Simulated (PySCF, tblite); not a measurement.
# SiSnH4: diradical character

What do calculations give for the diradical character of SiSnH4 (`[SiH3][SnH]`)?

Programs: tblite 0.8.0 and PySCF 2.14.0, with routines of our own; each step states its level. All values are computed. Atoms count from 0.

## 1. The starting structure

6 atoms, charge 0, high-spin multiplicity 3; geometry from: distance geometry.

## 2. Relaxing the molecule with GFN2-xTB, multiplicity 3

The job: settings as JSON, then the geometry in Å.

```
{"job": {"kind": "relax", "method": "GFN2-xTB"}, "charge": 0, "multiplicity": 3}
Sn     1.597600    -0.968500    -0.082400
Si    -0.740800    -0.009800     0.000900
H      2.648100     0.445000     0.024500
H     -1.023800     0.301200     1.398400
H     -1.715900    -0.970800    -0.532100
H     -0.765300     1.202900    -0.809400
```

Launch:

```
> OMP_NUM_THREADS=1 python exch_run.py task.json out
```

One launch serves the whole session: the jobs run in the order shown.

Output:

```text
step      E/eV     max force
  0    -157.66695    0.421
  1    -157.67245    0.376
  2    -157.68233    0.258
  3    -157.68610    0.268
  4    -157.68994    0.186
  5    -157.69213    0.134
  6    -157.69401    0.143
  7    -157.69604    0.207
  8    -157.69853    0.189
  9    -157.70050    0.154
 10    -157.70196    0.140
 11    -157.70318    0.128
 12    -157.70424    0.166
 13    -157.70526    0.170
 14    -157.70620    0.147
 15    -157.70692    0.108
 16    -157.70742    0.072
 17    -157.70766    0.050
 18    -157.70777    0.028
 19    -157.70783    0.031
 20    -157.70787    0.023
 21    -157.70791    0.022
 22    -157.70796    0.031
 23    -157.70808    0.050
 24    -157.70832    0.087
 25    -157.70869    0.109
 26    -157.70902    0.084
 27    -157.70918    0.036
 28    -157.70925    0.032
 29    -157.70933    0.037
 30    -157.70950    0.058
 31    -157.70975    0.078
 32    -157.70999    0.064
 33    -157.71012    0.027
 34    -157.71017    0.019
```

Step by step: (not every step is listed)

```tsv
step	energy from step 0 (eV)	largest force (eV/Å)
0	0.0000	0.4206
1	-0.0055	0.3762
2	-0.0154	0.2576
3	-0.0191	0.2680
4	-0.0230	0.1863
5	-0.0252	0.1339
6	-0.0271	0.1433
7	-0.0291	0.2074
8	-0.0316	0.1893
10	-0.0350	0.1398
12	-0.0373	0.1663
14	-0.0392	0.1471
16	-0.0405	0.0724
18	-0.0408	0.0282
20	-0.0409	0.0228
22	-0.0410	0.0306
24	-0.0414	0.0871
26	-0.0421	0.0835
28	-0.0423	0.0318
29	-0.0424	0.0371
30	-0.0425	0.0576
31	-0.0428	0.0784
32	-0.0430	0.0641
33	-0.0432	0.0269
34	-0.0432	0.0194
```

Distances of close pairs at the start and the end, largest changes first:

```tsv
bond	before (Å)	after (Å)	change (Å)
Sn0–Si1	2.529	2.596	+0.068
Sn0–H2	1.764	1.787	+0.023
Si1–H4	1.469	1.460	-0.009
Si1–H3	1.459	1.468	+0.009
Si1–H5	1.459	1.464	+0.005
```

The end geometry stands in the next job.

## 3. Relaxing the molecule at PBE0-D3(BJ)/def2-SVP, multiplicity 3

The job: settings as JSON, then the geometry in Å.

```
{"job": {"kind": "geom", "xc": "PBE0", "basis": "def2-SVP", "d3": "d3bj", "grid": 1, "mult": 3}, "charge": 0, "multiplicity": 3}
Sn     1.623891    -1.022205    -0.235265
Si    -0.732923     0.041587    -0.001791
H      2.683323     0.372065     0.122752
H     -1.094425     0.415915     1.371143
H     -1.581998    -1.046573    -0.477436
H     -0.891724     1.243191    -0.822653
```

Output:

```text
step   0  E = -505.90680128  max force = 0.020623
step   1  E = -505.91335989  max force = 0.005767
step   2  E = -505.91425817  max force = 0.000988
step   3  E = -505.91433736  max force = 0.000710
step   4  E = -505.91437809  max force = 0.000432
step   5  E = -505.91438736  max force = 0.000246
optimisation converged
```

Wall time 11 s (1 thread of Arm Neoverse V2, shared host); peak memory 0.28 GiB.

The steps of the relaxation:

```tsv
step	energy from step 0 (eV)	largest force component (eV/Å)
0	0.0000	1.0605
1	-0.1785	0.2966
2	-0.2029	0.0508
3	-0.2051	0.0365
4	-0.2062	0.0222
5	-0.2064	0.0126
```

Close pairs (by a distance rule), those that changed most:

```tsv
bond	before (Å)	after (Å)	change (Å)
Sn0–H2	1.787	1.730	-0.058
Si1–H4	1.460	1.492	+0.032
Si1–H5	1.464	1.495	+0.032
Si1–H3	1.468	1.496	+0.027
Sn0–Si1	2.596	2.576	-0.020
```

The next job starts from the end point, and lists it.

```tsv
at the end point	value
point group (found at 0.08 Å tolerance)	C1
dipole moment (D)	n/a
⟨S²⟩	2.003
```

## 4. Relaxing the molecule at PBE0-D3(BJ)/def2-SVP, multiplicity 1 (broken symmetry allowed)

The job: settings as JSON, then the geometry in Å.

```
{"job": {"kind": "geom", "xc": "PBE0", "basis": "def2-SVP", "d3": "d3bj", "grid": 1, "mult": 1, "from_first": true, "bs": true}, "charge": 0, "multiplicity": 1}
Sn     1.632204    -0.814984    -0.195960
Si    -0.790754     0.039793    -0.009640
H      2.979862     0.224579     0.111877
H     -1.145671     0.379758     1.402964
H     -1.669064    -1.070121    -0.482782
H     -1.000434     1.244955    -0.869709
```

Output:

```text
step   0  E = -505.92761471  max force = 0.031438
step   1  E = -505.93907417  max force = 0.016961
step   2  E = -505.94438295  max force = 0.002380
step   3  E = -505.94491676  max force = 0.002668
step   4  E = -505.94523151  max force = 0.001632
step   5  E = -505.94528595  max force = 0.000479
step   6  E = -505.94529072  max force = 0.000115
optimisation converged
```

Wall time 13 s (1 thread of Arm Neoverse V2, shared host); peak memory 0.28 GiB.

The steps of the relaxation:

```tsv
step	energy from step 0 (eV)	largest force component (eV/Å)
0	0.0000	1.6166
1	-0.3118	0.8722
2	-0.4563	0.1224
3	-0.4708	0.1372
4	-0.4794	0.0839
5	-0.4809	0.0246
6	-0.4810	0.0059
```

Close pairs (by a distance rule), those that changed most:

```tsv
bond	before (Å)	after (Å)	change (Å)
Sn0–Si1	2.576	2.659	+0.083
Sn0–H2	1.730	1.782	+0.052
Si1–H3	1.496	1.502	+0.007
Si1–H4	1.492	1.499	+0.006
Si1–H5	1.495	1.501	+0.005
```

Final coordinates:

```
Sn    1.75430   -1.09683   -0.27570
Si   -0.66874   -0.02709   -0.04612
H     2.40046    0.49257    0.20501
H    -0.89870    0.36041    1.38715
H    -1.78559   -0.94467   -0.44168
H    -0.79560    1.21959   -0.87191
```

```tsv
at the end point	value
point group (found at 0.08 Å tolerance)	C1
dipole moment (D)	n/a
⟨S²⟩	0.000
```

## 5. Diradical character: CASSCF and SC-NEVPT2/def2-TZVP (2,2), geometry of multiplicity 3

The job: settings as JSON, then the geometry in Å.

```
{"job": {"kind": "cas", "basis": "def2-TZVP", "active": "magnetic"}, "charge": 0, "high_spin_multiplicity": 3}
Sn     1.632204    -0.814984    -0.195960
Si    -0.790754     0.039793    -0.009640
H      2.979862     0.224579     0.111877
H     -1.145671     0.379758     1.402964
H     -1.669064    -1.070121    -0.482782
H     -1.000434     1.244955    -0.869709
```

With the program's defaults for keys left out, this is: CASSCF and SC-NEVPT2/def2-TZVP spin states, gas phase.

Output:

```text
start orbitals: natural orbitals of the high-spin HF determinant (converged)
active space: 2 electrons in 2 orbitals, 19 closed; orbitals optimised for multiplicities 3 1
macro   0  E = -504.5755095159  dE =  0.000e+00  |g| = 1.639e-01
macro   1  E = -504.5780586274  dE = -2.549e-03  |g| = 7.151e-02
macro   2  E = -504.5785167282  dE = -4.581e-04  |g| = 1.566e-02
macro   3  E = -504.5785874331  dE = -7.070e-05  |g| = 6.291e-03
macro   4  E = -504.5786077296  dE = -2.030e-05  |g| = 3.474e-03
macro   5  E = -504.5786115517  dE = -3.822e-06  |g| = 1.482e-03
macro   6  E = -504.5786120647  dE = -5.130e-07  |g| = 4.735e-04
macro   7  E = -504.5786121153  dE = -5.060e-08  |g| = 1.950e-04
CASSCF converged, mean energy = -504.5786121153
2S+1 = 3  root 0  E(CAS) = -504.57482068  E(NEVPT2) = -504.98462484  occupations 1.000 1.000
2S+1 = 1  root 0  E(CAS) = -504.58240355  E(NEVPT2) = -505.00238343  occupations 1.880 0.120
2S+1 = 1  root 1  E(CAS) = -504.50151674  E(NEVPT2) = -504.96008115  occupations 1.006 0.994
2S+1 = 1  root 2  E(CAS) = -504.42830758  E(NEVPT2) = -504.88369263  occupations 1.880 0.120
D(spin-spin) = -0.0939 cm-1, E/D = 0.302
```

Run time: 2.6 s. Hardware: 1 thread of Arm Neoverse V2, shared host; peak memory 0.3 GiB.

From this job:

```tsv
quantity	value
low less high spin (NEVPT2)	-11.1 kcal/mol
diradical index y0	0.12
```

Mulliken spin populations of the high-spin state:

```tsv
atom	value (e)
Sn0	1.83
Si1	0.11
H2	0.04
H3	0.01
H4	0.00
H5	0.01
```

## 6. Diradical character: HF/def2-TZVP, geometry of multiplicity 3

Settings changed since step 5:

```diff
@@ -1,2 +1,2 @@
-{"job": {"kind": "cas", "basis": "def2-TZVP", "active": "magnetic"}, "charge": 0, "high_spin_multiplicity": 3}
+{"job": {"kind": "bs", "xc": "HF", "basis": "def2-TZVP", "rks": true, "grid": 1}, "charge": 0, "high_spin_multiplicity": 3}
 Sn     1.632204    -0.814984    -0.195960
```

Level: HF/def2-TZVP high-spin, broken-symmetry and restricted single points, gas phase.

Output:

```text
high-spin state, multiplicity 3
final grid: 47464 points
cycle   1  E = -503.5510208787  dE = -3.671e+01  |g| = 1.629e+00  |ddm| = 2.200e+01
cycle   2  E = -504.2212339295  dE = -6.702e-01  |g| = 9.693e-01  |ddm| = 3.675e+00
cycle   3  E = -504.5666000464  dE = -3.454e-01  |g| = 9.752e-02  |ddm| = 1.345e+00
cycle   4  E = -504.5779423054  dE = -1.134e-02  |g| = 3.274e-02  |ddm| = 2.360e-01
cycle   5  E = -504.5802012152  dE = -2.259e-03  |g| = 1.384e-02  |ddm| = 9.982e-02
cycle   6  E = -504.5806242963  dE = -4.231e-04  |g| = 6.252e-03  |ddm| = 4.133e-02
cycle   7  E = -504.5807086907  dE = -8.439e-05  |g| = 2.810e-03  |ddm| = 1.617e-02
cycle   8  E = -504.5807326078  dE = -2.392e-05  |g| = 1.092e-03  |ddm| = 1.059e-02
cycle   9  E = -504.5807366275  dE = -4.020e-06  |g| = 4.057e-04  |ddm| = 4.959e-03
cycle  10  E = -504.5807372373  dE = -6.098e-07  |g| = 1.528e-04  |ddm| = 2.079e-03
cycle  11  E = -504.5807373252  dE = -8.790e-08  |g| = 7.676e-05  |ddm| = 7.221e-04
cycle  12  E = -504.5807373499  dE = -2.466e-08  |g| = 3.751e-05  |ddm| = 3.996e-04
cycle  13  E = -504.5807373567  dE = -6.807e-09  |g| = 2.034e-05  |ddm| = 2.167e-04
converged SCF energy = -504.5807373567

broken-symmetry state, M_S = 0, start: spins of the second site flipped
final grid: 24328 points
cycle   1  E = -504.5740747960  dE = -1.677e-02  |g| = 4.291e-02  |ddm| = 2.123e-01
cycle   2  E = -504.5792844201  dE = -5.210e-03  |g| = 2.279e-02  |ddm| = 1.101e-01
cycle   3  E = -504.5821597551  dE = -2.875e-03  |g| = 1.325e-02  |ddm| = 1.092e-01
cycle   4  E = -504.5829065128  dE = -7.468e-04  |g| = 7.858e-03  |ddm| = 5.175e-02
cycle   5  E = -504.5834273888  dE = -5.209e-04  |g| = 2.796e-03  |ddm| = 7.129e-02
cycle   6  E = -504.5834865382  dE = -5.915e-05  |g| = 1.117e-03  |ddm| = 2.699e-02
cycle   7  E = -504.5834917596  dE = -5.221e-06  |g| = 4.111e-04  |ddm| = 6.472e-03
cycle   8  E = -504.5834925331  dE = -7.736e-07  |g| = 2.211e-04  |ddm| = 1.820e-03
cycle   9  E = -504.5834927298  dE = -1.966e-07  |g| = 1.207e-04  |ddm| = 7.554e-04
cycle  10  E = -504.5834928141  dE = -8.439e-08  |g| = 6.132e-05  |ddm| = 6.145e-04
cycle  11  E = -504.5834928400  dE = -2.582e-08  |g| = 3.908e-05  |ddm| = 3.494e-04
cycle  12  E = -504.5834928526  dE = -1.260e-08  |g| = 2.960e-05  |ddm| = 2.436e-04
cycle  13  E = -504.5834928635  dE = -1.088e-08  |g| = 1.933e-05  |ddm| = 2.902e-04
cycle  14  E = -504.5834928701  dE = -6.641e-09  |g| = 6.230e-06  |ddm| = 3.669e-04
converged SCF energy = -504.5834928701

<S^2> high spin = 2.0114, broken symmetry = 0.6616
E(HS) - E(BS) = 604.77 cm-1
J_noodleman = -604.77 cm-1
J_unprojected = -302.38 cm-1
J_yamaguchi = -448.04 cm-1

restricted closed-shell singlet
final grid: 24328 points
cycle   1  E = -504.5738972598  dE = -7.415e-03  |g| = 7.743e-02  |ddm| = 3.164e-01
cycle   2  E = -504.5747360032  dE = -8.387e-04  |g| = 3.019e-02  |ddm| = 8.639e-02
cycle   3  E = -504.5748870568  dE = -1.511e-04  |g| = 3.945e-03  |ddm| = 2.505e-02
cycle   4  E = -504.5749018983  dE = -1.484e-05  |g| = 8.045e-04  |ddm| = 1.571e-02
cycle   5  E = -504.5749025154  dE = -6.171e-07  |g| = 3.339e-04  |ddm| = 2.052e-03
cycle   6  E = -504.5749026426  dE = -1.272e-07  |g| = 9.590e-05  |ddm| = 1.107e-03
cycle   7  E = -504.5749026560  dE = -1.348e-08  |g| = 3.293e-05  |ddm| = 4.081e-04
cycle   8  E = -504.5749026574  dE = -1.307e-09  |g| = 8.106e-06  |ddm| = 1.393e-04
converged SCF energy = -504.5749026574
```

It took 2 s on 1 thread of Arm Neoverse V2, shared host; peak memory 0.3 GiB.

In short:

```tsv
quantity	value
J (Yamaguchi)	-448 cm⁻¹
low less high spin, projected	-2.6 kcal/mol
closed shell less high spin (no spin gap: the broken-symmetry state lies far lower)	3.7 kcal/mol
```

## 7. Diradical character: B3LYP/def2-TZVP, geometry of multiplicity 3

The job: settings as JSON, then the geometry in Å.

```
{"job": {"kind": "bs", "xc": "B3LYP", "basis": "def2-TZVP", "rks": true, "grid": 1}, "charge": 0, "high_spin_multiplicity": 3}
Sn     1.632204    -0.814984    -0.195960
Si    -0.790754     0.039793    -0.009640
H      2.979862     0.224579     0.111877
H     -1.145671     0.379758     1.402964
H     -1.669064    -1.070121    -0.482782
H     -1.000434     1.244955    -0.869709
```

With the program's defaults for keys left out, this is: B3LYP/def2-TZVP high-spin, broken-symmetry and restricted single points, gas phase.

Output:

```text
high-spin state, multiplicity 3
final grid: 24328 points
cycle   1  E = -506.2367370822  dE = -2.547e-02  |g| = 4.240e-02  |ddm| = 6.007e-01
cycle   2  E = -506.2374360575  dE = -6.990e-04  |g| = 2.941e-02  |ddm| = 1.294e-01
cycle   3  E = -506.2378859596  dE = -4.499e-04  |g| = 9.604e-03  |ddm| = 4.278e-02
cycle   4  E = -506.2379455313  dE = -5.957e-05  |g| = 2.390e-03  |ddm| = 1.587e-02
cycle   5  E = -506.2379515365  dE = -6.005e-06  |g| = 8.609e-04  |ddm| = 7.126e-03
cycle   6  E = -506.2379521950  dE = -6.585e-07  |g| = 3.715e-04  |ddm| = 2.178e-03
cycle   7  E = -506.2379523026  dE = -1.076e-07  |g| = 9.575e-05  |ddm| = 8.041e-04
cycle   8  E = -506.2379523116  dE = -8.999e-09  |g| = 2.078e-05  |ddm| = 2.815e-04
converged SCF energy = -506.2379523116

broken-symmetry state, M_S = 0, start: spins of the second site flipped
final grid: 24328 points
cycle   1  E = -506.2517935152  dE = -2.290e-02  |g| = 5.676e-02  |ddm| = 5.039e-01
cycle   2  E = -506.2550285306  dE = -3.235e-03  |g| = 3.338e-02  |ddm| = 1.571e-01
cycle   3  E = -506.2560813189  dE = -1.053e-03  |g| = 1.321e-02  |ddm| = 7.505e-02
cycle   4  E = -506.2566906269  dE = -6.093e-04  |g| = 6.687e-03  |ddm| = 7.251e-02
cycle   5  E = -506.2570279713  dE = -3.373e-04  |g| = 4.082e-03  |ddm| = 6.226e-02
cycle   6  E = -506.2573074366  dE = -2.795e-04  |g| = 2.200e-03  |ddm| = 9.378e-02
cycle   7  E = -506.2573787907  dE = -7.135e-05  |g| = 1.297e-03  |ddm| = 4.975e-02
cycle   8  E = -506.2574039399  dE = -2.515e-05  |g| = 6.230e-04  |ddm| = 3.004e-02
cycle   9  E = -506.2574186176  dE = -1.468e-05  |g| = 3.151e-04  |ddm| = 2.985e-02
cycle  10  E = -506.2574246435  dE = -6.026e-06  |g| = 2.328e-04  |ddm| = 2.291e-02
cycle  11  E = -506.2574268589  dE = -2.215e-06  |g| = 1.047e-04  |ddm| = 1.668e-02
cycle  12  E = -506.2574274399  dE = -5.809e-07  |g| = 5.507e-05  |ddm| = 9.216e-03
cycle  13  E = -506.2574276255  dE = -1.857e-07  |g| = 1.423e-05  |ddm| = 7.263e-03
cycle  14  E = -506.2574276344  dE = -8.892e-09  |g| = 7.555e-06  |ddm| = 1.071e-03
converged SCF energy = -506.2574276344

<S^2> high spin = 2.0025, broken symmetry = 0.0418
E(HS) - E(BS) = 4274.34 cm-1
J_noodleman = -4274.34 cm-1
J_unprojected = -2137.17 cm-1
J_yamaguchi = -2180.03 cm-1

restricted closed-shell singlet
final grid: 24328 points
cycle   1  E = -506.2554204399  dE = -3.568e-03  |g| = 1.114e-01  |ddm| = 3.632e-01
cycle   2  E = -506.2559695937  dE = -5.492e-04  |g| = 9.446e-02  |ddm| = 1.817e-01
cycle   3  E = -506.2574044497  dE = -1.435e-03  |g| = 5.352e-03  |ddm| = 8.251e-02
cycle   4  E = -506.2574147092  dE = -1.026e-05  |g| = 1.157e-03  |ddm| = 7.694e-03
cycle   5  E = -506.2574149784  dE = -2.692e-07  |g| = 3.227e-04  |ddm| = 1.439e-03
cycle   6  E = -506.2574150019  dE = -2.351e-08  |g| = 9.200e-05  |ddm| = 4.827e-04
cycle   7  E = -506.2574150036  dE = -1.688e-09  |g| = 2.003e-05  |ddm| = 1.180e-04
converged SCF energy = -506.2574150036
```

It took 5.6 s on 1 thread of Arm Neoverse V2, shared host; peak memory 0.36 GiB.

J and the spin gap of this run are not to be taken as properties: the broken-symmetry state has ⟨S²⟩ 0.04 where antiparallel sites give about 1.0, so the electrons meant to stay apart are largely paired.

Key values:

```tsv
quantity	value
closed shell less high spin	-12.2 kcal/mol
```

(Part 1 of 4 ends here.)
